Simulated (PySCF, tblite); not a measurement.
# C3H16Ga2N2O3Si, a small molecule taken as a stand-in for a surface group (GaN 2-ring): infrared bands, NMR shifts and core binding energies, part 2 of 2

tblite 0.8.0 and PySCF 2.14.0. Atoms count from 0, parts from 1. The steps go on from the part before.

## 5. Core holes by ΔSCF: SCAN, X2C

What the job is given:

```
{"job": {"kind": "xps", "holes": 3}, "charge": 0, "multiplicity": 1}
N     -0.548795     0.662194     2.313322
Ga    -1.263408    -1.181438     2.654877
N      0.126657    -2.004259     1.466340
Ga     0.789404    -0.105961     0.911812
Si     0.206183     0.439231    -1.308205
O     -1.076927    -0.361266    -1.908889
C     -2.331660    -0.370653    -1.290999
O     -0.113722     2.033676    -1.446587
C      0.694959     2.998026    -0.851962
O      1.466008     0.103350    -2.284096
C      2.205860    -1.067196    -2.155420
H     -0.078341     1.061013     3.128373
H     -1.207260     1.376782     1.998875
H     -2.689044    -1.354510     2.078307
H     -0.978807    -1.575544     4.123625
H      0.831371    -2.532393     1.984805
H     -0.193479    -2.628619     0.724069
H      2.198476     0.010276     1.663921
H     -2.816972     0.600829    -1.399739
H     -2.235213    -0.599970    -0.217469
H     -2.939172    -1.138315    -1.770637
H      1.569514     3.201359    -1.473947
H      1.046792     2.651417     0.139291
H      0.111156     3.911320    -0.730442
H      3.184625    -0.907477    -2.608133
H      1.701460    -1.898417    -2.654914
H      2.340335    -1.323455    -1.086179
```

With the program's defaults for keys left out, this is: delta-SCF UKS SCAN, pcX-2 on the ionised atom, pcseg-1 elsewhere, spin-free X2C.

The program printed:

```text
ground state, core basis on atom 0 (N), 295 functions
  cycle   1  E = -4628.47189982  |g| = 1.14e+00
  cycle   2  E = -4627.77555413  |g| = 2.16e+00
  cycle   3  E = -4628.72719810  |g| = 1.75e-01
  cycle   4  E = -4628.73297790  |g| = 9.02e-02
  cycle   5  E = -4628.73455090  |g| = 3.17e-02
  cycle   6  E = -4628.73478991  |g| = 9.48e-03
  cycle   7  E = -4628.73480684  |g| = 1.80e-03
  cycle   8  E = -4628.73481231  |g| = 7.42e-04
  cycle   9  E = -4628.73481284  |g| = 3.43e-04
  E(ground) = -4629.30686693 Eh
hole in N 1s of atom 0
  cycle   1  E = -4613.13337053  |g| = 1.87e+00
  cycle   2  E = -4606.20140993  |g| = 3.36e+00
  cycle   3  E = -4613.12567826  |g| = 1.18e+00
  cycle   4  E = -4613.75061440  |g| = 5.15e-01
  cycle   5  E = -4613.83562320  |g| = 2.24e-01
  cycle   6  E = -4613.85522841  |g| = 7.93e-02
  cycle   7  E = -4613.85747196  |g| = 3.01e-02
  cycle   8  E = -4613.85781238  |g| = 8.13e-03
  cycle   9  E = -4613.85784407  |g| = 2.13e-03
  cycle  10  E = -4613.85784448  |g| = 1.40e-03
  cycle  11  E = -4613.85784566  |g| = 6.04e-04
  cycle  12  E = -4613.85784458  |g| = 2.58e-04
  E(ion) = -4614.43006805 Eh   <S^2> = 0.7665   hole on atom = 1.000   binding energy = 404.818 eV
ground state, core basis on atom 2 (N), 295 functions
  cycle   1  E = -4628.73487440  |g| = 7.24e-02
  cycle   2  E = -4628.73487341  |g| = 1.37e-02
  cycle   3  E = -4628.73482605  |g| = 1.99e-02
  cycle   4  E = -4628.73492321  |g| = 3.04e-03
  cycle   5  E = -4628.73492361  |g| = 4.31e-04
  E(ground) = -4629.30694034 Eh
hole in N 1s of atom 2
  cycle   1  E = -4613.13468154  |g| = 1.87e+00
  cycle   2  E = -4606.28530059  |g| = 3.34e+00
  cycle   3  E = -4613.13934568  |g| = 1.17e+00
  cycle   4  E = -4613.75222544  |g| = 5.15e-01
  cycle   5  E = -4613.83715116  |g| = 2.23e-01
  cycle   6  E = -4613.85659877  |g| = 7.97e-02
  cycle   7  E = -4613.85888245  |g| = 3.05e-02
  cycle   8  E = -4613.85924181  |g| = 8.17e-03
  cycle   9  E = -4613.85927096  |g| = 1.97e-03
  cycle  10  E = -4613.85927399  |g| = 1.27e-03
  cycle  11  E = -4613.85927405  |g| = 5.66e-04
  cycle  12  E = -4613.85927588  |g| = 2.73e-04
  E(ion) = -4614.43055052 Eh   <S^2> = 0.7665   hole on atom = 1.000   binding energy = 404.807 eV
ground state, core basis on atom 4 (Si), 306 functions
  cycle   1  E = -4628.83985430  |g| = 2.90e-01
  cycle   2  E = -4628.83977599  |g| = 6.55e-02
  cycle   3  E = -4628.83958343  |g| = 6.42e-02
  cycle   4  E = -4628.84042165  |g| = 1.47e-02
  cycle   5  E = -4628.84046450  |g| = 3.13e-03
  cycle   6  E = -4628.84046694  |g| = 4.25e-04
  E(ground) = -4629.37250818 Eh
hole in Si 2p of atom 4
  cycle   1  E = -4624.55731213  |g| = 1.26e+00
  cycle   2  E = -4623.76000470  |g| = 1.60e+00
  cycle   3  E = -4624.78025357  |g| = 4.37e-01
  cycle   4  E = -4624.88114306  |g| = 1.70e-01
  cycle   5  E = -4624.88947474  |g| = 9.98e-02
  cycle   6  E = -4624.89430795  |g| = 1.38e-02
  cycle   7  E = -4624.89436893  |g| = 1.07e-02
  cycle   8  E = -4624.89441202  |g| = 3.88e-03
  cycle   9  E = -4624.89441713  |g| = 9.25e-04
  cycle  10  E = -4624.89441711  |g| = 2.79e-04
  E(ion) = -4625.43579857 Eh   <S^2> = 0.7517   hole on atom = 1.003   binding energy = 107.123 eV
  2p3/2 = 106.939 eV   2p1/2 = 107.564 eV
```

It took 3.4 min on 1 thread of Arm Neoverse V1, shared host; peak memory 0.94 GiB.

The holes in one table. −ε is the ground-state orbital energy:

| hole | stands for | environment | ΔSCF (eV; 2p as the shell's mean) | −ε (eV) | ⟨S²⟩ |
| --- | --- | --- | --- | --- | --- |
| N1s on N0 | N0 | nitrogen bonded to 2 Ga, 2 H | 404.82 | 386.4 | 0.766 |
| N1s on N2 | N2 | nitrogen bonded to 2 Ga, 2 H | 404.81 | 386.4 | 0.766 |
| Si2p on Si4 | Si4 | silicon bonded to Ga, 3 O | 107.15 | 96.6 | 0.752 |

With the spin-orbit splitting: Si4 2p3/2 106.94, 2p1/2 107.56 eV. The table gives each 2p level as the mean over the whole 2p shell (two parts 2p3/2, one part 2p1/2), which differs a little from the single hole in the log.

## 6. NMR shieldings: PBE0/def2-SVP in chloroform

The job, as its differences from that of step 5:

```diff
@@ -1,2 +1,2 @@
-{"job": {"kind": "xps", "holes": 3}, "charge": 0, "multiplicity": 1}
+{"job": {"kind": "nmr", "xc": "PBE0", "basis": "def2-SVP", "pop": true, "solvent": "chloroform"}, "charge": 0, "multiplicity": 1}
 N     -0.548795     0.662194     2.313322
```

With the program's defaults for keys left out, this is: GIAO PBE0/def2-SVP NMR shielding, non-relativistic, IEF-PCM chloroform.

The program printed:

```text
coarse grid: 102120 points
cycle   1  E = -4596.2030824696  dE =  1.677e-01  |g| = 1.206e+00  |ddm| = 5.255e+00
cycle   2  E = -4595.9043931084  dE =  2.987e-01  |g| = 1.748e+00  |ddm| = 2.430e+00
cycle   3  E = -4596.4510883599  dE = -5.467e-01  |g| = 9.607e-02  |ddm| = 1.576e+00
cycle   4  E = -4596.4526255602  dE = -1.537e-03  |g| = 4.877e-02  |ddm| = 9.749e-02
cycle   5  E = -4596.4529044931  dE = -2.789e-04  |g| = 9.108e-03  |ddm| = 3.202e-02
cycle   6  E = -4596.4529169647  dE = -1.247e-05  |g| = 2.156e-03  |ddm| = 9.735e-03
cycle   7  E = -4596.4529178435  dE = -8.788e-07  |g| = 7.414e-04  |ddm| = 2.314e-03
final grid: 213696 points
cycle   8  E = -4596.4529004607  dE = -6.445e-08  |g| = 1.071e-03  |ddm| = 3.817e-03
cycle   9  E = -4596.4529001682  dE =  2.925e-07  |g| = 1.661e-03  |ddm| = 2.250e-03
cycle  10  E = -4596.4529006746  dE = -5.063e-07  |g| = 5.961e-05  |ddm| = 1.305e-03
cycle  11  E = -4596.4529006752  dE = -6.758e-10  |g| = 1.543e-05  |ddm| = 6.966e-05
converged SCF energy = -4596.4529006752

GIAO shielding tensors (ppm)
atom      isotropic    diamagn.    paramagn.     s11        s22        s33       span
  0 N      250.592     308.570     -57.978    237.071    254.359    260.345     23.274
  1 Ga    1613.110    2638.999   -1025.889   1579.885   1601.705   1657.741     77.856
  2 N      250.099     308.791     -58.692    234.882    254.617    260.800     25.917
  3 Ga    1629.634    2643.357   -1013.722   1536.079   1627.747   1725.077    188.998
  4 Si     436.252     888.196    -451.944    420.496    434.929    453.331     32.835
  5 O      302.003     400.099     -98.096    226.208    315.246    364.555    138.347
  6 C      147.432     247.631    -100.200    123.659    127.792    190.843     67.184
  7 O      301.988     400.998     -99.011    218.011    321.085    366.866    148.855
  8 C      147.838     245.266     -97.428    123.517    129.922    190.074     66.557
  9 O      299.187     400.437    -101.251    207.364    321.490    368.705    161.341
 10 C      147.772     246.327     -98.555    124.537    129.111    189.669     65.132
 11 H       29.918      30.132      -0.214     23.904     24.339     41.510     17.606
 12 H       30.373      32.464      -2.092     23.937     26.021     41.160     17.223
 13 H       27.104      30.156      -3.052     20.950     22.963     37.400     16.450
 14 H       27.209      29.086      -1.877     20.852     21.704     39.072     18.220
 15 H       29.925      30.096      -0.171     23.999     24.218     41.558     17.558
 16 H       30.328      32.399      -2.071     23.890     26.056     41.037     17.147
 17 H       26.204      32.192      -5.988     21.046     21.286     36.280     15.233
 18 H       28.131      31.536      -3.405     24.125     25.841     34.427     10.302
 19 H       27.481      35.804      -8.323     20.914     28.461     33.069     12.155
 20 H       28.056      29.989      -1.933     23.758     25.689     34.720     10.962
 21 H       28.228      29.055      -0.828     23.768     25.682     35.232     11.464
 22 H       28.181      33.501      -5.320     22.761     29.337     32.444      9.683
 23 H       28.148      29.302      -1.154     24.011     25.390     35.043     11.032
 24 H       28.107      28.563      -0.456     23.542     25.573     35.206     11.664
 25 H       28.268      30.648      -2.380     24.221     25.736     34.846     10.625
 26 H       28.137      33.585      -5.448     22.685     29.656     32.071      9.386
```

Wall time 2.6 min (1 thread of Arm Neoverse V1, shared host); peak memory 1.8 GiB.

In short: σ C6 147.4, C10 147.8, C8 147.8, N2 250.1, H17 26.20, H13 27.10 ppm.

## 7. Comparing the runs: NMR shifts

Isotropic shieldings (ppm) of some atoms, chosen among heavy atoms and hydrogens apart, with basis size and wall time:

```
                        run    H17    H21   Ga1   Ga3    Si4     O7     O5  functions     time
              PBE0/pcSseg-1  25.90  27.93  1457  1482  370.2  286.6  286.7        322  3.2 min
PBE0/def2-SVP in chloroform  26.20  28.23  1613  1630  436.3  302.0  302.0        274  2.6 min
```

## 8. What came out

The summary covers parts 1 to 2.

| quantity | value |
| --- | --- |
| strongest single infrared mode (GFN2-xTB) | 1728 cm⁻¹ |
| $^{13}$C shifts against TMS (PBE0/pcSseg-1) | 52.2, 51.9, 51.7 ppm |
| $^{1}$H shifts against TMS (PBE0/pcSseg-1) | 5.81, 4.91, 4.74, 4.52, 3.91, 3.86, 3.85, 3.79, 3.77, 3.69, 3.68, 3.64, 1.52, 1.50 ppm and more |
| $^{15}$N shifts against NH3 (PBE0/pcSseg-1) | 23.9, 23.3 ppm |
| $^{29}$Si shifts against TMS (PBE0/pcSseg-1) | -21.0 ppm |
| $^{17}$O shifts against H2O (PBE0/pcSseg-1) | 50.4, 49.5, 49.3 ppm |
| shieldings of Ga (PBE0/pcSseg-1) | Ga1 1457.3, Ga3 1481.5 ppm |
| N1s binding energies, SCAN/pcX-2 | N0 404.82, N2 404.81 eV |
| Si2p binding energies, SCAN/pcX-2 | Si4 107.15 eV |
| range of the shielding of Ga1 | 1457 to 1613 ppm |

In words: No mode is imaginary at GFN2-xTB; the softest lies at 32 cm⁻¹. At PBE0/pcSseg-1: Shielding is most anisotropic at Ga3 (span 212 ppm, paramagnetic term -1165 ppm). The N1s levels computed lie within 0.01 eV of one another, too close to rank. Across the 2 runs the shielding of Ga1 moves most, between 1457 (PBE0/pcSseg-1) and 1613 ppm (PBE0/def2-SVP in chloroform). Tight-binding geometries are rough for metal atoms; that holds for every run here that uses one unrelaxed. Spin-orbit coupling is left out, which matters for shieldings and couplings at and beside the heavy atoms. A capped cluster stands for the solid here, so long-range fields and strain are missing, and bands or shifts of the capping hydrogens have no counterpart in it.
